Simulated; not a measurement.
A first try at a single point in a Gaussian basis of CH6AlO2Sb, SMILES [OH][AlH][CH2][O][SbH2], using the Python package of the program (0.2.0).

The script, `run_energy.py`:
```python
# -*- coding: utf-8 -*-
import warnings

import dft as az
from ase import Atoms


def main():
    warnings.simplefilter("ignore", az.DeckWarning)

    atoms = Atoms(["O", "Al", "C", "O", "Sb", "H", "H", "H", "H", "H", "H"], positions=[
        [-1.3077, 1.478, 2.3317],
        [-0.1522, 0.6258, 1.2672],
        [-0.8275, -0.6234, -0.1655],
        [-0.3267, -0.1701, -1.4277],
        [1.4067, -1.0165, -1.918],
        [-1.5064, 0.9357, 3.0894],
        [1.4451, 0.8492, 1.4881],
        [-0.4264, -1.6486, 0.0504],
        [-1.8989, -0.5974, -0.062],
        [1.3954, -0.2388, -3.4601],
        [2.2639, 0.3491, -1.1729],
    ])
    mol = az.Crystal.molecule_from_ase(atoms)

    job = mol.calculation().functional("hf")
    res = job.run(threads=1, pin="off")
    summary = res.report

    print(f"E = {summary['free_energy_ev']:.6f} eV = {summary['free_energy_ev'] / 27.211386246:.7f} Ha")
    print("converged:", summary["converged"], " doubts:", summary["published_state_doubts"] or "none")

    field = summary["mean_field"]
    print("<S^2> =", round(abs(field["state"]["spin_squared"]), 4), " relativity:", field["relativity"])
    print("passes:", field["passes"])
    if "symmetry" in field:
        print("occupied orbitals by irrep:", field["symmetry"]["occupied"])


if __name__ == "__main__":
    main()
```

```console
$ python run_energy.py
Traceback (most recent call last):
  File "run_energy.py", line 41, in <module>
    main()
    ~~~~^^
  File "run_energy.py", line 27, in main
    res = job.run(threads=1, pin="off")
  ...
dft.RefusalError: crystal.periodic: [false, false, false] — plane waves serve no molecule in free space; run it in a periodic box (the manual's SCF settings, § Molecules in a box). Leave crystal.periodic out and type crystal.lattice, kpoints, scf.occupations.method, an open shell's moments and, for an ion, output.charged_corrections. Or set basis.gaussian
$ echo $?
1
```
(Library frames cut from the traceback.)

Why does it end like this?

The fault: no basis is stated. Mended:

```diff
--- before
+++ after
@@ -25,3 +25,7 @@
 
-    job = mol.calculation().functional("hf")
+    job = (
+        mol.calculation()
+        .basis(gaussian="def2-SVPD")
+        .functional("hf")
+    )
     res = job.run(threads=1, pin="off")
```

After the fix:

Output of `python run_energy.py`:
```text
E = -18287.039131 eV = -672.0362927 Ha
converged: True  doubts: none
<S^2> = 0.0  relativity: none
passes: {'evaluations': 13, 'products': 20}
occupied orbitals by irrep: [{'A': 32}, {'A': 32}]
```

Total energies depend on the basis set; only differences at equal settings carry meaning. The geometry is a force-field or estimated start, not a minimum of this method, and the basis set is short of its limit. def2 sets replace the cores of elements past krypton by effective core potentials. Timing: 3.7 s on 1 thread of Arm Neoverse V1, with other jobs on the host, peak memory 0.44 GiB.

(A comment or docstring line of the script was reworded after the run, the code is as it ran; lines on the test bed's own set-up are left out of the output.)
